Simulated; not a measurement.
# Vanadium, beta-Sn type under PBE: ground state and equation of state, part 2 of 2

The plan for vanadium in the beta-Sn type structure: relax it, solve it on a dense k-mesh, switch on spin-orbit coupling, then scale the cell to 7 volumes from 88 to 112 % of the relaxed one and try a fit of the equation of state. The k-meshes are 14×14×9 for the relaxation; 24×24×21 for the dense run; 15×15×13 for spin-orbit coupling; 16×16×14 for the volumes.

DFT, PBE, plane waves (420 eV) with PAW, scalar-relativistic. Earlier steps stand in the parts before.

## Step 4: Spin-orbit coupling switched on

File input.yaml:

```yaml
crystal:
  lattice:
    - [-3.1570614719, 3.1563054859, 1.227551779]
    - [3.1563054859, -3.1570614719, 1.227551779]
    - [1.7615277976, 1.7615277976, -1.2289363688]
  atoms:
    - { symbol: V, position: [1.2188e-06, 0.9999987812, 1.0] }
    - { symbol: V, position: [0.7499987812, 0.2500012188, 0.5] }
hamiltonian:
  xc: pbe
  pseudopotentials:
    kind: paw_fr
    paw:
      V: "pseudopotentials/V.paw"
basis:
  ecutwfc: 420
  fft_grid_basis: typed
kpoints:
  mp_grid: { grid: [15, 15, 13], shift: [0, 0, 0] }
magnetization:
  noncollinear: true
  spin_orbit: true
scf:
  occupations: { method: fermi_dirac, width: 0.1 }
```

Run with:

```sh
> dft run input.yaml --threads 1 --pin off --max-ram 3584MiB --backend cpu --events-out ev --progress --plain --runs-dir out
```

Output (excerpt; [...] marks lines left out):

```text
[...]
Pseudopotentials: kind: paw_fr
Pseudopotential: V, paw_fr, valence charge 13, recommended cutoff 420 eV (normal), <dir>
Functional definition: PBE
[...]
non-collinear run that drives no moment, with spin-orbit: no starting moment large enough to seed its density (crystal.atoms[].spin), no starting occupations that ask for one, no magnetisation constraint and no magnetic field, so the semilocal B_xc is pinned to zero
Crystal: 2 atoms, lattice volume = 27.298 Å³
Basis set: ecut = 420 eV, 539 PW (Γ)
Bands: 34, of which v1, the nominal top of the filled ones, is band 26 counted from 1 (25 counted from 0)
Symmetry: 4 space group operations + 4 with time reversal
Magnetic group: BNS 15.86 (UNI 93), of the structure as read, at distance tolerance 3.0e-5 Å
k-points: 784 of 2925
Projection manifold: j_resolved (fully-relativistic pseudo-atomic orbitals)
[...]
SCF iter   1: F=—  HF=-5825.347141 eV  |F-HF|=—  |Δ(HF+E_count)|=         —  Δρ=8.49e-2  dr2=1.67e0  dr2_m=0.00e0 (ungated)  ethr=3.10e-3  |M|=0.00e0 ∫|m|=0.00e0 μB  |m|>n=0.0e0 m-floor=0.0e0 τ_xc=0.0e0  β_m=0.30  ⟨swp⟩=5.0  Hψ=58621  notcnv=0
[...]
SCF iter   8: F=-5824.843565 eV  HF=-5824.843565 eV  |F-HF|=6.69e-9  |Δ(HF+E_count)|=   5.94e-7  Δρ=1.05e-5  dr2=2.03e-8  dr2_m=0.00e0 (ungated)  ethr=3.85e-10  |M|=0.00e0 ∫|m|=0.00e0 μB  |m|>n=0.0e0 m-floor=0.0e0 τ_xc=0.0e0  ⟨swp⟩=1.0  Hψ=33873  notcnv=0
[...]
SCF converged after 8 iterations
Magnetization: |M| = 0.0000 μB,  M = (+0.0000, +0.0000, +0.0000) μB
Absolute magnetization: 0.0000 μB (∫|m|)
  site 0: m = (+0.0000, +0.0000, +0.0000) μB, |m| = 0.0000 μB  (R = 1.01 Å)
  site 1: m = (+0.0000, +0.0000, +0.0000) μB, |m| = 0.0000 μB  (R = 1.01 Å)
Free energy (F): -5824.843565 eV
[...]
E sigma→0 (E₀):  -5824.798252 eV
Entropy (-TS):   -0.090627 eV (-45.314 meV/atom)
Fermi energy:    16.436312 eV
[...]
```

It took 2.7 min on 1 thread of Intel Xeon Platinum 8259CL at 2.50GHz (Skylake/Cascade Lake), shared host; peak memory 1.4 GiB.

With and without spin-orbit coupling:

```
                          scalar-relativistic      with spin-orbit coupling
         k-mesh                      24×24×21                      15×15×13
gap on the mesh  none (levels filled in part)  none (levels filled in part)
```

The meshes differ, so small differences between the columns need not come from spin-orbit coupling.

## Step 5: At 88 % of the relaxed volume

File input.yaml:

```yaml
crystal:
  lattice:
    - [-3.0253614053, 3.024636956, 1.1763431939]
    - [3.024636956, -3.0253614053, 1.1763431939]
    - [1.6880438537, 1.6880438537, -1.1776700242]
  atoms:
    - { symbol: V, position: [1.2188e-06, 0.9999987812, 1.0] }
    - { symbol: V, position: [0.7499987812, 0.2500012188, 0.5] }
hamiltonian:
  xc: pbe
  pseudopotentials:
    kind: paw
    paw:
      V: "pseudopotentials/V.paw"
basis:
  ecutwfc: 420
  fft_grid_basis: typed
kpoints:
  mp_grid: { grid: [16, 16, 14], shift: [0, 0, 0] }
magnetization:
  spin_polarized: false
scf:
  occupations: { method: fermi_dirac, width: 0.1 }
  lower_state_search: "off"
output:
  stress: true
```

Run with:

```sh
> dft run input.yaml --threads 1 --pin off --max-ram 3584MiB --backend cpu --events-out ev --progress --plain --runs-dir out
```

Output (excerpt; [...] marks lines left out):

```text
[...]
Pseudopotentials: kind: paw
Pseudopotential: V, paw, valence charge 13, recommended cutoff 420 eV (normal), <dir>
Functional definition: PBE
[...]
Crystal: 2 atoms, lattice volume = 24.022 Å³
Basis set: ecut = 420 eV, 471 PW (Γ)
Bands: 17, of which v1, the nominal top of the filled ones, is band 13 counted from 1 (12 counted from 0)
Symmetry: 4 space group operations
Space group: C2/c (ITA 15), of the structure as read, at distance tolerance 2.9e-5 Å
k-points: 962 of 3584
[...]
SCF iter   1: F=—  HF=-5824.394784 eV  |F-HF|=—  |Δ(HF+E_count)|=         —  Δρ=5.77e-3  dr2=6.11e-3  ethr=1.77e-3  ⟨swp⟩=3.9  Hψ=60260  notcnv=0
[...]
SCF iter   7: F=-5824.393072 eV  HF=-5824.393072 eV  |F-HF|=3.27e-10  |Δ(HF+E_count)|=   1.26e-7  Δρ=1.95e-6  dr2=6.78e-10  ethr=3.85e-10  ⟨swp⟩=2.0  Hψ=56182  notcnv=0
[...]
SCF converged after 7 iterations
Free energy (F): -5824.393072 eV
[...]
E sigma→0 (E₀):  -5824.355133 eV
Entropy (-TS):   -0.075878 eV (-37.939 meV/atom)
Fermi energy:    19.052278 eV
[...]
--- Stress (GPa, compression-positive) ---
       28.747122       0.249110       0.032798
        0.249110      28.747122       0.032798
        0.032798       0.032798      28.645291
  P = ⅓ Tr σ = 28.7132 GPa (287.132 kbar)
```

Run time: 40 s. Hardware: 1 thread of Intel Xeon Platinum 8259CL at 2.50GHz (Skylake/Cascade Lake), shared host; peak memory 0.78 GiB.

## Step 6: At 92 % of the relaxed volume

input.yaml: that of step 5 with these lines changed.

```diff
@@ -2,5 +2,5 @@
   lattice:
-    - [-3.0253614053, 3.024636956, 1.1763431939]
-    - [3.024636956, -3.0253614053, 1.1763431939]
-    - [1.6880438537, 1.6880438537, -1.1776700242]
+    - [-3.0705227113, 3.0697874477, 1.1939031438]
+    - [3.0697874477, -3.0705227113, 1.1939031438]
+    - [1.713242253, 1.713242253, -1.1952497805]
   atoms:
```

Run with:

```sh
> dft run input.yaml --threads 1 --pin off --max-ram 3584MiB --backend cpu --events-out ev --progress --plain --runs-dir out
```

Output (excerpt; [...] marks lines left out):

```text
[...]
Pseudopotentials: kind: paw
Pseudopotential: V, paw, valence charge 13, recommended cutoff 420 eV (normal), <dir>
Functional definition: PBE
[...]
Crystal: 2 atoms, lattice volume = 25.114 Å³
Basis set: ecut = 420 eV, 501 PW (Γ)
Bands: 17, of which v1, the nominal top of the filled ones, is band 13 counted from 1 (12 counted from 0)
Symmetry: 4 space group operations
Space group: C2/c (ITA 15), of the structure as read, at distance tolerance 2.9e-5 Å
k-points: 962 of 3584
[...]
SCF iter   1: F=—  HF=-5824.549312 eV  |F-HF|=—  |Δ(HF+E_count)|=         —  Δρ=5.00e-3  dr2=4.58e-3  ethr=1.77e-3  ⟨swp⟩=3.9  Hψ=59871  notcnv=0
[...]
SCF iter   7: F=-5824.548277 eV  HF=-5824.548277 eV  |F-HF|=2.04e-10  |Δ(HF+E_count)|=   8.54e-8  Δρ=1.69e-6  dr2=4.38e-10  ethr=3.85e-10  ⟨swp⟩=2.0  Hψ=56233  notcnv=0
[...]
SCF converged after 7 iterations
Free energy (F): -5824.548277 eV
[...]
E sigma→0 (E₀):  -5824.507885 eV
Entropy (-TS):   -0.080785 eV (-40.393 meV/atom)
Fermi energy:    18.107862 eV
[...]
--- Stress (GPa, compression-positive) ---
       17.221886       0.051466       0.036772
        0.051466      17.221886       0.036772
        0.036772       0.036772      17.191132
  P = ⅓ Tr σ = 17.2116 GPa (172.116 kbar)
```

Wall time 38 s (1 thread of Intel Xeon Platinum 8259CL at 2.50GHz (Skylake/Cascade Lake), shared host); peak memory 0.79 GiB.

## Step 7: At 96 % of the relaxed volume

input.yaml: that of step 6 with these lines changed.

```diff
@@ -2,5 +2,5 @@
   lattice:
-    - [-3.0705227113, 3.0697874477, 1.1939031438]
-    - [3.0697874477, -3.0705227113, 1.1939031438]
-    - [1.713242253, 1.713242253, -1.1952497805]
+    - [-3.1143932486, 3.1136474798, 1.2109612077]
+    - [3.1136474798, -3.1143932486, 1.2109612077]
+    - [1.7377204495, 1.7377204495, -1.2123270846]
   atoms:
```

Run with:

```sh
> dft run input.yaml --threads 1 --pin off --max-ram 3584MiB --backend cpu --events-out ev --progress --plain --runs-dir out
```

Output (excerpt; [...] marks lines left out):

```text
[...]
Pseudopotentials: kind: paw
Pseudopotential: V, paw, valence charge 13, recommended cutoff 420 eV (normal), <dir>
Functional definition: PBE
[...]
Crystal: 2 atoms, lattice volume = 26.206 Å³
Basis set: ecut = 420 eV, 527 PW (Γ)
Bands: 17, of which v1, the nominal top of the filled ones, is band 13 counted from 1 (12 counted from 0)
Symmetry: 4 space group operations
Space group: C2/c (ITA 15), of the structure as read, at distance tolerance 3.0e-5 Å
k-points: 962 of 3584
[...]
SCF iter   1: F=—  HF=-5824.632826 eV  |F-HF|=—  |Δ(HF+E_count)|=         —  Δρ=4.49e-3  dr2=3.41e-3  ethr=1.77e-3  ⟨swp⟩=3.9  Hψ=59738  notcnv=0
[...]
SCF iter   7: F=-5824.632304 eV  HF=-5824.632304 eV  |F-HF|=8.37e-11  |Δ(HF+E_count)|=   6.31e-8  Δρ=1.25e-6  dr2=1.84e-10  ethr=3.85e-10  ⟨swp⟩=2.0  Hψ=56108  notcnv=0
[...]
SCF converged after 7 iterations
Free energy (F): -5824.632304 eV
[...]
E sigma→0 (E₀):  -5824.589436 eV
Entropy (-TS):   -0.085737 eV (-42.869 meV/atom)
Fermi energy:    17.238994 eV
[...]
--- Stress (GPa, compression-positive) ---
        7.740807      -0.089956       0.036498
       -0.089956       7.740807       0.036498
        0.036498       0.036498       7.793558
  P = ⅓ Tr σ = 7.7584 GPa (77.584 kbar)
```

It took 41 s on 1 thread of Intel Xeon Platinum 8259CL at 2.50GHz (Skylake/Cascade Lake), shared host; peak memory 0.8 GiB.

## Step 8: At 100 % of the relaxed volume

input.yaml: that of step 7 with these lines changed.

```diff
@@ -2,5 +2,5 @@
   lattice:
-    - [-3.1143932486, 3.1136474798, 1.2109612077]
-    - [3.1136474798, -3.1143932486, 1.2109612077]
-    - [1.7377204495, 1.7377204495, -1.2123270846]
+    - [-3.1570614719, 3.1563054859, 1.227551779]
+    - [3.1563054859, -3.1570614719, 1.227551779]
+    - [1.7615277976, 1.7615277976, -1.2289363688]
   atoms:
```

Run with:

```sh
> dft run input.yaml --threads 1 --pin off --max-ram 3584MiB --backend cpu --events-out ev --progress --plain --runs-dir out
```

Output (excerpt; [...] marks lines left out):

```text
[...]
Pseudopotentials: kind: paw
Pseudopotential: V, paw, valence charge 13, recommended cutoff 420 eV (normal), <dir>
Functional definition: PBE
[...]
Crystal: 2 atoms, lattice volume = 27.298 Å³
Basis set: ecut = 420 eV, 539 PW (Γ)
Bands: 17, of which v1, the nominal top of the filled ones, is band 13 counted from 1 (12 counted from 0)
Symmetry: 4 space group operations
Space group: C2/c (ITA 15), of the structure as read, at distance tolerance 3.0e-5 Å
k-points: 962 of 3584
[...]
SCF iter   1: F=—  HF=-5824.658043 eV  |F-HF|=—  |Δ(HF+E_count)|=         —  Δρ=4.23e-3  dr2=2.66e-3  ethr=1.77e-3  ⟨swp⟩=3.9  Hψ=59482  notcnv=0
[...]
SCF iter   7: F=-5824.657805 eV  HF=-5824.657805 eV  |F-HF|=2.86e-10  |Δ(HF+E_count)|=   4.00e-8  Δρ=1.45e-6  dr2=3.84e-10  ethr=3.30e-10  ⟨swp⟩=2.0  Hψ=47869  notcnv=0
[...]
SCF converged after 7 iterations
Free energy (F): -5824.657805 eV
[...]
E sigma→0 (E₀):  -5824.612463 eV
Entropy (-TS):   -0.090685 eV (-45.343 meV/atom)
Fermi energy:    16.437123 eV
[...]
--- Stress (GPa, compression-positive) ---
       -0.062308      -0.193008       0.033730
       -0.193008      -0.062308       0.033730
        0.033730       0.033730       0.069923
  P = ⅓ Tr σ = -0.0182 GPa (-0.182 kbar)
```

Run time: 39 s. Hardware: 1 thread of Intel Xeon Platinum 8259CL at 2.50GHz (Skylake/Cascade Lake), shared host; peak memory 0.81 GiB.

## Step 9: At 104 % of the relaxed volume

input.yaml: that of step 8 with these lines changed.

```diff
@@ -2,5 +2,5 @@
   lattice:
-    - [-3.1570614719, 3.1563054859, 1.227551779]
-    - [3.1563054859, -3.1570614719, 1.227551779]
-    - [1.7615277976, 1.7615277976, -1.2289363688]
+    - [-3.1986065187, 3.1978405843, 1.2437056285]
+    - [3.1978405843, -3.1986065187, 1.2437056285]
+    - [1.7847084532, 1.7847084532, -1.2451084388]
   atoms:
@@ -26 +26,5 @@
   stress: true
+  write_density: true
+  write_potential: true
+  elf: true
+  volumetric_format: npy
```

Run with:

```sh
> dft run input.yaml --threads 1 --pin off --max-ram 3584MiB --backend cpu --events-out ev --progress --plain --runs-dir out
```

Output (excerpt; [...] marks lines left out):

```text
[...]
Pseudopotentials: kind: paw
Pseudopotential: V, paw, valence charge 13, recommended cutoff 420 eV (normal), <dir>
Functional definition: PBE
[...]
Crystal: 2 atoms, lattice volume = 28.390 Å³
Basis set: ecut = 420 eV, 559 PW (Γ)
Bands: 17, of which v1, the nominal top of the filled ones, is band 13 counted from 1 (12 counted from 0)
Symmetry: 4 space group operations
Space group: C2/c (ITA 15), of the structure as read, at distance tolerance 3.1e-5 Å
k-points: 962 of 3584
[...]
SCF iter   1: F=—  HF=-5824.635259 eV  |F-HF|=—  |Δ(HF+E_count)|=         —  Δρ=4.16e-3  dr2=2.25e-3  ethr=1.77e-3  ⟨swp⟩=3.8  Hψ=59786  notcnv=0
[...]
SCF iter   6: F=-5824.635163 eV  HF=-5824.635163 eV  |F-HF|=6.34e-8  |Δ(HF+E_count)|=   2.24e-8  Δρ=8.61e-6  dr2=7.49e-8  ethr=2.86e-10  ⟨swp⟩=4.1  Hψ=84587  notcnv=0
[...]
SCF converged after 6 iterations
Free energy (F): -5824.635163 eV
[...]
E sigma→0 (E₀):  -5824.587356 eV
Entropy (-TS):   -0.095614 eV (-47.807 meV/atom)
Fermi energy:    15.694881 eV
[...]
--- Stress (GPa, compression-positive) ---
       -6.482298      -0.271405       0.029938
       -0.271405      -6.482298       0.029938
        0.029939       0.029939      -6.282892
  P = ⅓ Tr σ = -6.4158 GPa (-64.158 kbar)
--- Band table (eV; the first three rows and the last of 962) ---
  k-point 0: bands = ["-48.2014", "-48.0630", "-22.3643", "-21.7889", "-21.6430", "-21.6281", "-21.3941", "-21.3920", "9.0951", "12.5863", "15.0756", "15.0774", "16.2948", "16.3896", "16.3998", "17.3849", "17.3854"]
[...]
```

Run time: 59 s. Hardware: 1 thread of Intel Xeon Platinum 8259CL at 2.50GHz (Skylake/Cascade Lake), shared host; peak memory 0.81 GiB.

Axes a, b and c in the maps are those of this run's conventional cell (a, b, c = 2.487, 5.047, 9.046 Å).

Density in a lattice plane of the grid's cell (edges 2.49 and 9.05 Å, at 0.000 of the third edge), which holds V.

Ten even steps from ' ' (0.20 e/Å³) to '@' (16.77 e/Å³):
```
==..      ..
            
            
            
            
            
            
            
    ..==..  
    ==@@==  
    ..==..  
            
            
            
            
            
            
            
==..      ..
@@==      ==
```
Columns run along the first of these edges and rows up along the second, over one cell in 6 and 20 even steps from the bottom left corner. Atoms in the plane (fractional): V at (0.00, 0.00), V at (0.50, 0.50).

ELF in the same plane.

Values, 12 rows by 6 columns:
```
0.46 0.22 0.14 0.34 0.14 0.22
0.51 0.48 0.46 0.46 0.46 0.48
0.31 0.30 0.30 0.31 0.30 0.30
0.46 0.46 0.48 0.51 0.48 0.46
0.34 0.14 0.22 0.46 0.22 0.14
0.26 0.37 0.76 0.66 0.76 0.37
0.34 0.14 0.22 0.46 0.22 0.14
0.46 0.46 0.48 0.51 0.48 0.46
0.31 0.30 0.30 0.31 0.30 0.30
0.51 0.48 0.46 0.46 0.46 0.48
0.46 0.22 0.14 0.34 0.14 0.22
0.66 0.76 0.37 0.26 0.37 0.76
```
Columns run along the first of these edges and rows up along the second, over one cell in 6 and 12 even steps from the bottom left corner. Atoms in the plane (fractional): V at (0.00, 0.00), V at (0.50, 0.50).

Both are smooth fields of the valence electrons: close to the nuclei they are not physical.

Outside the cores ELF peaks at 0.56 between the atoms, 1.6 Å from V.

## Step 10: At 108 % of the relaxed volume

input.yaml: that of step 9 with these lines changed.

```diff
@@ -2,5 +2,5 @@
   lattice:
-    - [-3.1986065187, 3.1978405843, 1.2437056285]
-    - [3.1978405843, -3.1986065187, 1.2437056285]
-    - [1.7847084532, 1.7847084532, -1.2451084388]
+    - [-3.2390995075, 3.2383238767, 1.2594504092]
+    - [3.2383238767, -3.2390995075, 1.2594504092]
+    - [1.807302098, 1.807302098, -1.2608709784]
   atoms:
```

Run with:

```sh
> dft run input.yaml --threads 1 --pin off --max-ram 3584MiB --backend cpu --events-out ev --progress --plain --runs-dir out
```

Output (excerpt; [...] marks lines left out):

```text
[...]
Pseudopotentials: kind: paw
Pseudopotential: V, paw, valence charge 13, recommended cutoff 420 eV (normal), <dir>
Functional definition: PBE
[...]
Crystal: 2 atoms, lattice volume = 29.482 Å³
Basis set: ecut = 420 eV, 579 PW (Γ)
Bands: 17, of which v1, the nominal top of the filled ones, is band 13 counted from 1 (12 counted from 0)
Symmetry: 4 space group operations
Space group: C2/c (ITA 15), of the structure as read, at distance tolerance 3.1e-5 Å
k-points: 962 of 3584
[...]
SCF iter   1: F=—  HF=-5824.573024 eV  |F-HF|=—  |Δ(HF+E_count)|=         —  Δρ=4.17e-3  dr2=2.13e-3  ethr=1.77e-3  ⟨swp⟩=3.8  Hψ=59789  notcnv=0
[...]
SCF iter   6: F=-5824.572930 eV  HF=-5824.572930 eV  |F-HF|=1.77e-9  |Δ(HF+E_count)|=   3.47e-8  Δρ=4.57e-6  dr2=4.78e-9  ethr=3.85e-10  ⟨swp⟩=6.2  Hψ=79968  notcnv=0
[...]
SCF converged after 6 iterations
Free energy (F): -5824.572930 eV
[...]
E sigma→0 (E₀):  -5824.522663 eV
Entropy (-TS):   -0.100533 eV (-50.267 meV/atom)
Fermi energy:    15.005962 eV
[...]
--- Stress (GPa, compression-positive) ---
      -11.754964      -0.333408       0.026250
       -0.333408     -11.754964       0.026250
        0.026250       0.026250     -11.506499
  P = ⅓ Tr σ = -11.6721 GPa (-116.721 kbar)
--- Band table (eV; the first three rows and the last of 962) ---
  k-point 0: bands = ["-48.9288", "-48.8101", "-23.0536", "-22.5464", "-22.4164", "-22.4025", "-22.1804", "-22.1785", "8.5067", "12.0053", "14.4242", "14.4247", "15.5321", "15.6777", "15.6899", "16.6293", "16.6301"]
[...]
```

It took 58 s on 1 thread of Intel Xeon Platinum 8259CL at 2.50GHz (Skylake/Cascade Lake), shared host; peak memory 0.82 GiB.

## Step 11: At 112 % of the relaxed volume

input.yaml: that of step 10 with these lines changed.

```diff
@@ -2,5 +2,5 @@
   lattice:
-    - [-3.2390995075, 3.2383238767, 1.2594504092]
-    - [3.2383238767, -3.2390995075, 1.2594504092]
-    - [1.807302098, 1.807302098, -1.2608709784]
+    - [-3.2786046144, 3.2778195238, 1.2748110744]
+    - [3.2778195238, -3.2786046144, 1.2748110744]
+    - [1.8293445399, 1.8293445399, -1.2762489694]
   atoms:
```

Run with:

```sh
> dft run input.yaml --threads 1 --pin off --max-ram 3584MiB --backend cpu --events-out ev --progress --plain --runs-dir out
```

Output (excerpt; [...] marks lines left out):

```text
[...]
Pseudopotentials: kind: paw
Pseudopotential: V, paw, valence charge 13, recommended cutoff 420 eV (normal), <dir>
Functional definition: PBE
[...]
Crystal: 2 atoms, lattice volume = 30.573 Å³
Basis set: ecut = 420 eV, 579 PW (Γ)
Bands: 17, of which v1, the nominal top of the filled ones, is band 13 counted from 1 (12 counted from 0)
Symmetry: 4 space group operations
Space group: C2/c (ITA 15), of the structure as read, at distance tolerance 3.1e-5 Å
k-points: 962 of 3584
[...]
SCF iter   1: F=—  HF=-5824.478362 eV  |F-HF|=—  |Δ(HF+E_count)|=         —  Δρ=4.22e-3  dr2=2.20e-3  ethr=1.77e-3  ⟨swp⟩=3.8  Hψ=59795  notcnv=0
[...]
SCF iter   6: F=-5824.478202 eV  HF=-5824.478202 eV  |F-HF|=1.26e-8  |Δ(HF+E_count)|=   5.64e-9  Δρ=5.85e-6  dr2=1.85e-8  ethr=3.34e-10  ⟨swp⟩=4.1  Hψ=83456  notcnv=0
[...]
SCF converged after 6 iterations
Free energy (F): -5824.478202 eV
[...]
E sigma→0 (E₀):  -5824.425473 eV
Entropy (-TS):   -0.105459 eV (-52.730 meV/atom)
Fermi energy:    14.364860 eV
[...]
--- Stress (GPa, compression-positive) ---
      -16.073692      -0.382713       0.022662
       -0.382713     -16.073692       0.022662
        0.022662       0.022662     -15.796895
  P = ⅓ Tr σ = -15.9814 GPa (-159.814 kbar)
--- Band table (eV; the first three rows and the last of 962) ---
  k-point 0: bands = ["-49.6095", "-49.5074", "-23.7008", "-23.2524", "-23.1364", "-23.1233", "-22.9117", "-22.9100", "7.9661", "11.4638", "13.8154", "13.8158", "14.8289", "15.0133", "15.0271", "15.9246", "15.9254"]
[...]
```

Wall time 49 s (1 thread of Intel Xeon Platinum 8259CL at 2.50GHz (Skylake/Cascade Lake), shared host); peak memory 0.85 GiB.

## Step 12: The equation of state

All volumes keep the relaxed shape and fractional coordinates.

```
V (Å³/atom)  E − E₀ (meV/atom)  P from the stress (GPa)  P from the fit (GPa)
     12.011              128.7                    28.71                 28.39
     12.557               52.3                    17.21                 16.84
     13.103               11.5                     7.76                  7.38
     13.649                0.0                    -0.02                 -0.38
     14.195               12.6                    -6.42                 -6.77
     14.741               44.9                   -11.67                -12.03
     15.287               93.5                   -15.98                -16.37
```

A third-order Birch-Murnaghan fit gives V₀ = 13.620 Å³/atom, B₀ = 177 GPa and B₀′ = 3.9; it misses no point by more than 0.02 meV/atom.

The fit is made to E(σ → 0), while the stress belongs to the free energy F; that is one source of the offset between the two pressures.

## Step 13: Summary of results

The summary covers parts 1 to 2.

| quantity | value |
| --- | --- |
| space group (spins left aside) | Fddd (No. 70) |
| conventional cell | a = 2.455 Å, b = 4.981 Å, c = 8.928 Å |
| volume | 13.649 Å³/atom |
| shortest distance | 2.455 Å |
| gap on the mesh | none (levels filled in part) |
| relative to bcc | +105 meV/atom |
| V₀, B₀, B₀′ | 13.620 Å³/atom, 177 GPa, 3.9 |

**Reading.** The relaxation shrank the cell by 6.0 % in volume. What began as beta-Sn type has relaxed into Fddd. What follows belongs to that structure, not to the type named at the start. The mesh has less symmetry than the lattice, which may have let the distortion in. Against the reference form of vanadium (bcc, computed apart with the same settings) it stands 105 meV/atom higher. No gap shows: it is a metal or semimetal at this level. The total energy of the spin-orbit run (on a coarser mesh) lies -93 meV/atom from the scalar one; mesh and treatment of the core enter this figure, so it is no spin-orbit energy. B₀ comes out at 177 GPa; letting shape and positions relax at each volume could only lower it.
